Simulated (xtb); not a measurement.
# CH5BClNSi (SMILES Cl[SiH]1BCN1) at GFN2-xTB

What is the adiabatic electron affinity of CH5BClNSi at GFN2-xTB? 

The results are computed with xtb 6.7.1.

4 further runs of the same task are left out: 1 that didn't finish, 3 set aside as unsound or not needed.

## 1. Starting point

The species is CH5BClNSi (10 atoms), meant as a singlet with charge 0. As SMILES, `Cl[SiH]1BCN1`. The shape comes from a force field and isn't a relaxed structure. The run starts from this shape.

Bond lengths: Cl1–Si2 2.034 Å, Si2–B3 1.912 Å, B3–C4 1.613 Å, Si2–N5 1.779 Å, C4–N5 1.465 Å, Si2–H6 1.485 Å, B3–H7 1.228 Å, C4–H8 1.081 Å, C4–H9 1.156 Å, N5–H10 1.032 Å. Some angles: Cl1–Si2–B3 110.7°, Cl1–Si2–N5 111.6°, B3–Si2–N5 82.0°, Si2–B3–C4 82.5°, B3–C4–N5 103.8°, Si2–N5–C4 91.6°, Cl1–Si2–H6 117.0°, B3–Si2–H6 117.2°, N5–Si2–H6 113.2°, Si2–B3–H7 129.9°.

## 2. An optimisation with harmonic vibrations at GFN2-xTB

Contents of input.inp:

```
$chrg 0
$spin 0
$end
```

Contents of input.sdf:

```

     RDKit          3D

 10 10  0  0  0  0  0  0  0  0999 V2000
   -2.0941    1.7955    0.8187 Cl  0  0  0  0  0  0  0  0  0  0  0  0
   -0.2227    1.1209    0.3947 Si  0  0  1  0  0  4  0  0  0  0  0  0
    0.0202   -0.6569    1.0550 B   0  0  0  0  0  0  0  0  0  0  0  0
    0.0741   -1.0074   -0.5187 C   0  0  0  0  0  0  0  0  0  0  0  0
   -0.1694    0.2809   -1.1723 N   0  0  0  0  0  0  0  0  0  0  0  0
    0.8985    2.0759    0.5862 H   0  0  0  0  0  0  0  0  0  0  0  0
    0.7357   -1.0683    1.9641 H   0  0  0  0  0  0  0  0  0  0  0  0
    0.9783   -1.5008   -0.8478 H   0  0  0  0  0  0  0  0  0  0  0  0
   -0.8721   -1.6482   -0.6916 H   0  0  0  0  0  0  0  0  0  0  0  0
    0.7346    0.5572   -1.5852 H   0  0  0  0  0  0  0  0  0  0  0  0
  2  1  1  0
  3  2  1  0
  4  3  1  0
  5  4  1  0
  5  2  1  0
  2  6  1  6
  7  3  1  0
  8  4  1  0
  9  4  1  0
 10  5  1  0
M  END
$$$$
```

Launch:

```console
$ xtb --json --ohess --input input.inp -- input.sdf | tee out.txt
```

The program printed (excerpt; [...] marks lines left out):

```text
* xtb version 6.7.1
[...]
          :  # basis functions                  37          :
[...]
          :  # electrons                        28          :
[...]
          :  Hamiltonian                  GFN2-xTB          :
[...]
          :  net charge                          0          :
          :  unpaired electrons                  0          :
[...]
   *** convergence criteria satisfied after 16 iterations ***
[...]
   *** GEOMETRY OPTIMIZATION CONVERGED AFTER 20 ITERATIONS ***
[...]
   *** convergence criteria satisfied after 3 iterations ***
[...]
         ::                     SUMMARY                     ::
         :::::::::::::::::::::::::::::::::::::::::::::::::::::
         :: total energy             -15.133669917335 Eh    ::
         :: gradient norm              0.000788432236 Eh/a0 ::
         :: HOMO-LUMO gap              2.070341113431 eV    ::
         ::.................................................::
         :: SCC energy               -15.257575928036 Eh    ::
         :: -> isotropic ES            0.042856960382 Eh    ::
         :: -> anisotropic ES          0.002208424495 Eh    ::
         :: -> anisotropic XC          0.001564644388 Eh    ::
         :: -> dispersion             -0.006447428974 Eh    ::
         :: repulsion energy           0.123906010700 Eh    ::
         :: add. restraining           0.000000000000 Eh    ::
         :: total charge              -0.000000000000 e     ::
         :::::::::::::::::::::::::::::::::::::::::::::::::::::
[...]
        14        2.0000           -0.3651850              -9.9372 (HOMO)
        15                         -0.2891030              -7.8669 (LUMO)
[...]
     #   Z          covCN         q      C6AA      α(0)
     1  17          0.803    -0.283   108.065    15.902
     2  14          3.788     0.484    97.262    18.870
     3   5          2.832     0.190    18.395     7.163
     4   6          3.964    -0.073    21.826     6.638
     5   7          2.642    -0.350    29.027     8.002
     6   1          0.916    -0.080     4.904     3.464
     7   1          0.941    -0.078     4.851     3.443
     8   1          0.923     0.027     2.628     2.535
     9   1          0.924     0.036     2.509     2.477
    10   1          0.860     0.128     1.562     1.958
[...]
     #   Z sym  total        # sym  WBO       # sym  WBO       # sym  WBO
 ---------------------------------------------------------------------------
     1  17      1.159 --     2      1.022
[...]
molecular dipole:
                 x           y           z       tot (Debye)
 q only:        0.813      -0.587       0.206
   full:        0.909      -0.866      -0.294       3.278
molecular quadrupole (traceless):
[...]
 projected vibrational frequencies (cm⁻¹)
eigval :       -0.00    -0.00    -0.00    -0.00    -0.00     0.00
eigval :       90.42   144.28   177.79   345.62   423.36   511.53
eigval :      553.74   585.90   667.67   680.87   741.03   834.47
eigval :      911.40  1013.86  1038.38  1105.75  1186.04  1312.69
eigval :     1459.44  2168.72  2712.17  2845.34  2896.08  3446.41
 reduced masses (amu)
    1:      6.54    2:      3.92    3:      5.58    4:     12.57    5:     11.28    6:      6.93
    7:      4.06    8:      2.78    9:      4.70   10:      1.28   11:      4.24   12:      1.24
[...]
          | TOTAL ENERGY              -15.133669917567 Eh   |
          | TOTAL ENTHALPY            -15.062621867989 Eh   |
          | TOTAL FREE ENERGY         -15.100955351518 Eh   |
          | GRADIENT NORM               0.000787580781 Eh/α |
[...]
```

Standard error:

```text
normal termination of xtb
```

It also wrote vibspectrum:

```text
$vibrational spectrum
#  mode     symmetry     wave number   IR intensity    selection rules
#                         cm**(-1)      (km*mol⁻¹)        IR
     1                      -0.00         0.00000          -
     2                      -0.00         0.00000          -
     3                      -0.00         0.00000          -
     4                      -0.00         0.00000          -
     5                      -0.00         0.00000          -
     6                       0.00         0.00000          -
     7        a             90.42         3.63004         YES
     8        a            144.28         1.93298         YES
     9        a            177.79        24.22302         YES
    10        a            345.62        18.22495         YES
    11        a            423.36        87.49911         YES
    12        a            511.53        22.30240         YES
    13        a            553.74        43.04672         YES
    14        a            585.90        97.12515         YES
    15        a            667.67        21.28794         YES
    16        a            680.87       251.35138         YES
    17        a            741.03        32.26787         YES
    18        a            834.47        47.62714         YES
    19        a            911.40        64.11483         YES
    20        a           1013.86        97.34549         YES
    21        a           1038.38        14.23595         YES
    22        a           1105.75         3.28747         YES
    23        a           1186.04        43.58135         YES
    24        a           1312.69        17.79102         YES
    25        a           1459.44        15.10934         YES
    26        a           2168.72       309.02211         YES
    27        a           2712.17       108.40190         YES
    28        a           2845.34        42.47027         YES
    29        a           2896.08        58.90124         YES
    30        a           3446.41        10.36075         YES
$end
```

Run time: 0.42 s. Hardware: 1 thread of Arm Neoverse V1, shared host.

## 3. The doublet anion: a geometry optimisation at GFN2-xTB

Contents of .CHRG:

```
-1
```

Contents of .UHF:

```
1
```

Contents of xcontrol:

```
$scc
   guess=gasteiger
$opt
   hlow=0.001
$end
```

Contents of struc.tmol:

```
$coord
     -3.574530348297      4.113102293815      1.417124518118  cl
     -0.251617033494      2.211187435686      0.992805414095  si
      0.283269946081     -1.317460362305      2.030888666135  b
      0.436999166320     -2.022819535583     -0.861110400469  c
     -0.172550892440      0.521923458360     -1.786320311086  n
      1.670102154422      4.213673518168      1.136556880395  h
      0.503725395780     -2.628930292796      3.779603427342  h
      2.307468981736     -2.662302856157     -1.500631515565  h
     -0.919408451414     -3.431856025888     -1.552466703164  h
     -0.126441574999      0.906747286379     -3.650554030291  h
$end
```

Launch:

```console
$ xtb struc.tmol -v --input xcontrol --opt vtight > struc.out 2> xtb.err
```

The program printed (excerpt; [...] marks lines left out):

```text
* xtb version 6.7.1
[...]
          :  # basis functions                  37          :
[...]
          :  # electrons                        29          :
[...]
          :  Hamiltonian                  GFN2-xTB          :
[...]
          :  net charge                         -1          :
          :  unpaired electrons                  1          :
[...]
   *** convergence criteria satisfied after 17 iterations ***
[...]
   *** GEOMETRY OPTIMIZATION CONVERGED AFTER 16 ITERATIONS ***
[...]
   *** convergence criteria satisfied after 3 iterations ***
[...]
         ::                     SUMMARY                     ::
         :::::::::::::::::::::::::::::::::::::::::::::::::::::
         :: total energy             -15.308830664299 Eh    ::
         :: gradient norm              0.000052796091 Eh/a0 ::
         :: HOMO-LUMO gap              2.349374957660 eV    ::
         ::.................................................::
         :: HOMO orbital eigv.        -2.014794509995 eV    ::
         :: LUMO orbital eigv.         0.334580447666 eV    ::
         ::.................................................::
         :: SCC energy               -15.420485116137 Eh    ::
         :: -> isotropic ES            0.159291483912 Eh    ::
         :: -> anisotropic ES          0.000260829679 Eh    ::
         :: -> anisotropic XC         -0.006635746646 Eh    ::
         :: -> dispersion             -0.007645182924 Eh    ::
         :: repulsion energy           0.111654451838 Eh    ::
         :: add. restraining           0.000000000000 Eh    ::
         :: total charge              -1.000000000000 e     ::
[...]
        15        1.0000           -0.0740423              -2.0148 (HOMO)
        16                          0.0122956               0.3346 (LUMO)
[...]
molecular dipole:
                 x           y           z       tot (Debye)
 q only:        1.754      -1.756      -0.518
   full:        2.048      -1.961      -1.431       8.072
molecular quadrupole (traceless):
[...]
          | TOTAL ENERGY              -15.308830664299 Eh   |
          | GRADIENT NORM               0.000052796091 Eh/α |
          | HOMO-LUMO GAP               2.349374957660 eV   |
           -------------------------------------------------
[...]
```

Standard error:

```text
normal termination of xtb
```

Run time: 0.12 s. Hardware: 1 thread of Arm Neoverse V1, shared host.

The path in brief:

```tsv
step	energy from the first frame kept (eV)
0	0.0000
1	-0.3824
2	-0.4274
3	-0.4473
4	-0.4594
5	-0.4652
6	-0.4676
7	-0.4692
8	-0.4700
9	-0.4703
10	-0.4705
11	-0.4707
12	-0.4708
13	-0.4708
14	-0.4708
15	-0.4708
```

After the run. Bond lengths: Cl1–Si2 2.250 Å, Si2–B3 1.889 Å, B3–C4 1.623 Å, Si2–N5 1.748 Å, C4–N5 1.466 Å, Si2–H6 1.513 Å, B3–H7 1.183 Å, C4–H8 1.110 Å, C4–H9 1.108 Å, N5–H10 1.014 Å. Some angles: Cl1–Si2–B3 125.1°, Cl1–Si2–N5 114.1°, B3–Si2–N5 77.5°, Si2–B3–C4 87.2°, B3–C4–N5 94.9°, Si2–N5–C4 97.9°, Cl1–Si2–H6 88.8°, B3–Si2–H6 142.3°, N5–Si2–H6 105.4°, Si2–B3–H7 141.0°.

## 4. Results

Level: GFN2-xTB.

| quantity | value |
| --- | --- |
| run 1, GFN2-xTB: total energy at the end | -15.13367 Eh |
| run 1, GFN2-xTB: dipole moment | 3.28 D |
| run 1, GFN2-xTB: HOMO energy | -9.94 eV |
| run 1, GFN2-xTB: LUMO energy | -7.87 eV |
| run 1, GFN2-xTB: HOMO–LUMO gap | 2.07 eV |
| run 1, GFN2-xTB: dispersion energy | -16.93 kJ/mol |
| run 1, GFN2-xTB: mean polarisability (D4 model) | 70.5 bohr³ |
| run 1, GFN2-xTB: lowest harmonic wavenumber | 90 cm⁻¹ |
| run 1, GFN2-xTB: highest harmonic wavenumber | 3446 cm⁻¹ |
| run 1, GFN2-xTB: zero-point energy | 166.6 kJ/mol |
| doublet anion: total energy at the end | -15.30883 Eh |
| doublet anion: HOMO energy (partly filled) | -2.01 eV |
| doublet anion: LUMO energy | 0.33 eV |
| doublet anion: dispersion energy | -20.07 kJ/mol |
| doublet anion: mean polarisability (D4 model) | 76.4 bohr³ |
| adiabatic electron affinity (to the doublet anion, no zero-point term) | 4.766 eV |

xTB total energies overstate such differences by several eV unless an empirical shift is taken off; none is applied here. The adiabatic electron affinity (to the doublet anion, no zero-point term) is 4.77 eV (110 kcal/mol). All 24 modes (run 1, GFN2-xTB) are real, so the shape is a minimum at this level. The optimisation (doublet anion) took 16 steps and changed the energy by -0.471 eV.
